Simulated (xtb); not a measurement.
**GFN1-xTB run of Sn4H10 (HSn(SnH3)3)**

We compute a structure relaxation of Sn4H10 (HSn(SnH3)3). 

The calculation is run with xtb 6.7.1.

5 further runs of the same task are left out: 5 set aside as unsound or not needed.

## Step 1: The molecule

Sn4H10 has 14 atoms, charge 0, and is taken as a singlet. All atoms were displaced at random from a relaxed shape. The run starts from this shape.

Bond lengths: Sn1–Sn2 2.691 Å, Sn1–Sn3 2.661 Å, Sn1–Sn4 2.631 Å, Sn1–H5 1.802 Å, Sn2–H6 1.731 Å, Sn2–H7 1.648 Å, Sn2–H8 1.701 Å, Sn3–H9 1.738 Å, Sn3–H10 1.668 Å, Sn3–H11 1.740 Å, Sn4–H12 1.779 Å, Sn4–H13 1.637 Å, Sn4–H14 1.643 Å. Some angles: Sn2–Sn1–Sn3 115.4°, Sn2–Sn1–Sn4 118.7°, Sn3–Sn1–Sn4 115.5°, Sn1–Sn2–H6 111.1°, Sn1–Sn2–H7 117.4°, Sn1–Sn2–H8 114.5°, Sn2–Sn1–H5 100.8°, Sn3–Sn1–H5 100.5°, Sn4–Sn1–H5 101.4°, Sn1–Sn3–H9 115.2°.

## Step 2: A structure relaxation at GFN1-xTB

File .CHRG:

```
0
```

File .UHF:

```
0
```

File coord:

```
$coord
     -0.524134437926     -0.537438109844      0.021032651767  sn
      3.324103842262     -2.360513594054      2.802501637343  sn
      0.177275207751     -0.642771444030     -4.957961049613  sn
     -3.071749815579      3.367718721218      1.744595158255  sn
     -2.807471617050     -3.038037101516      0.376433444025  h
      3.992726739677     -0.389132403583      5.326023006907  h
      6.053151825140     -2.795698623294      1.366423166194  h
      2.663342205525     -5.094418173072      4.358464333837  h
     -0.386052150000      2.197656996634     -6.508915971877  h
     -1.535100120078     -2.836516707586     -6.439865379283  h
      3.274649709580     -1.295123799512     -5.849571629734  h
     -2.219955764904      4.298805680082      4.859676393871  h
     -2.803087452441      6.020988686499      0.175404378888  h
     -6.135884034876      3.091762015239      2.160826234465  h
$end
```

The run is started by

```sh
$ xtb coord --gfn 1 --opt extreme > out.txt
```

Output:

```text
* xtb version 6.7.1
[...]
          :  # basis functions                  60          :
[...]
          :  # electrons                        26          :
[...]
          :  Hamiltonian                  GFN1-xTB          :
[...]
          :  net charge                          0          :
          :  unpaired electrons                  0          :
[...]
   *** convergence criteria satisfied after 8 iterations ***
[...]
   *** GEOMETRY OPTIMIZATION CONVERGED AFTER 107 ITERATIONS ***
[...]
   *** convergence criteria satisfied after 3 iterations ***
[...]
         ::                     SUMMARY                     ::
         :::::::::::::::::::::::::::::::::::::::::::::::::::::
         :: total energy             -15.403274653166 Eh    ::
         :: gradient norm              0.000046610593 Eh/a0 ::
         :: HOMO-LUMO gap              3.833054242530 eV    ::
         ::.................................................::
         :: SCC energy               -15.450339711574 Eh    ::
         :: -> electrostatic           0.001107257225 Eh    ::
         :: repulsion energy           0.052921629236 Eh    ::
         :: dispersion energy         -0.005856570828 Eh    ::
         :: halogen bond corr.         0.000000000000 Eh    ::
         :: add. restraining           0.000000000000 Eh    ::
         :: total charge               0.000000000000 e     ::
         :::::::::::::::::::::::::::::::::::::::::::::::::::::
[...]
        13        2.0000           -0.4193239             -11.4104 (HOMO)
        14                         -0.2784617              -7.5773 (LUMO)
[...]
     #   Z sym  total        # sym  WBO       # sym  WBO       # sym  WBO
 ---------------------------------------------------------------------------
     1  50 sn   2.394 --     5 h    0.795     4 sn   0.331     3 sn   0.331
                             2 sn   0.331
     2  50 sn   2.769 --     7 h    0.755     6 h    0.754     8 h    0.750
                             1 sn   0.331
     3  50 sn   2.769 --     9 h    0.755    11 h    0.754    10 h    0.750
                             1 sn   0.331
     4  50 sn   2.769 --    13 h    0.755    12 h    0.754    14 h    0.750
                             1 sn   0.331
     5   1 h    1.001 --     1 sn   0.795
     6   1 h    0.974 --     2 sn   0.754
     7   1 h    0.975 --     2 sn   0.755
     8   1 h    0.953 --     2 sn   0.750
     9   1 h    0.974 --     3 sn   0.755
[...]
          | TOTAL ENERGY              -15.403274653166 Eh   |
          | GRADIENT NORM               0.000046610593 Eh/α |
          | HOMO-LUMO GAP               3.833054242530 eV   |
           -------------------------------------------------
[...]
```

Standard error:

```text
normal termination of xtb
```

Run time: 2.1 s. Hardware: 1 thread of Intel Xeon at 2.70GHz, shared host.

Step by step:

```csv
step,energy from the first frame kept (eV)
0,0.0000
5,-0.3916
10,-0.4699
15,-0.4705
20,-0.4705
25,-0.4705
30,-0.4705
35,-0.4705
40,-0.4706
45,-0.4705
50,-0.4706
55,-0.4706
60,-0.4706
65,-0.4707
70,-0.4707
75,-0.4706
80,-0.4707
85,-0.4707
90,-0.4707
95,-0.4707
100,-0.4708
105,-0.4708
106,-0.4708
```

After the run. Bond lengths: Sn1–Sn2 2.770 Å, Sn1–Sn3 2.770 Å, Sn1–Sn4 2.770 Å, Sn1–H5 1.708 Å, Sn2–H6 1.671 Å, Sn2–H7 1.671 Å, Sn2–H8 1.672 Å, Sn3–H9 1.671 Å, Sn3–H10 1.672 Å, Sn3–H11 1.671 Å, Sn4–H12 1.671 Å, Sn4–H13 1.671 Å, Sn4–H14 1.672 Å. Some angles: Sn2–Sn1–Sn3 114.4°, Sn2–Sn1–Sn4 114.4°, Sn3–Sn1–Sn4 114.4°, Sn1–Sn2–H6 114.1°, Sn1–Sn2–H7 114.1°, Sn1–Sn2–H8 114.0°, Sn2–Sn1–H5 103.9°, Sn3–Sn1–H5 103.9°, Sn4–Sn1–H5 104.0°, Sn1–Sn3–H9 114.1°.

## Step 3: Summary of results

Level: GFN1-xTB.

| quantity | value |
| --- | --- |
| total energy at the end | -15.40327 Eh |
| dipole moment | 0.06 D |
| HOMO energy | -11.41 eV |
| LUMO energy | -7.58 eV |
| HOMO–LUMO gap | 3.83 eV |
| dispersion energy | -15.38 kJ/mol |

At the final geometry: Bond lengths: Sn1–Sn2 2.770 Å, Sn1–Sn3 2.770 Å, Sn1–Sn4 2.770 Å, Sn1–H5 1.708 Å, Sn2–H6 1.671 Å, Sn2–H7 1.671 Å, Sn2–H8 1.672 Å, Sn3–H9 1.671 Å, Sn3–H10 1.672 Å, Sn3–H11 1.671 Å, Sn4–H12 1.671 Å, Sn4–H13 1.671 Å, Sn4–H14 1.672 Å. Some angles: Sn2–Sn1–Sn3 114.4°, Sn2–Sn1–Sn4 114.4°, Sn3–Sn1–Sn4 114.4°, Sn1–Sn2–H6 114.1°, Sn1–Sn2–H7 114.1°, Sn1–Sn2–H8 114.0°, Sn2–Sn1–H5 103.9°, Sn3–Sn1–H5 103.9°, Sn4–Sn1–H5 104.0°, Sn1–Sn3–H9 114.1°. The optimisation took 107 steps and changed the energy by -0.471 eV. Mulliken charges run from -0.04 on H5 to +0.13 on Sn1.
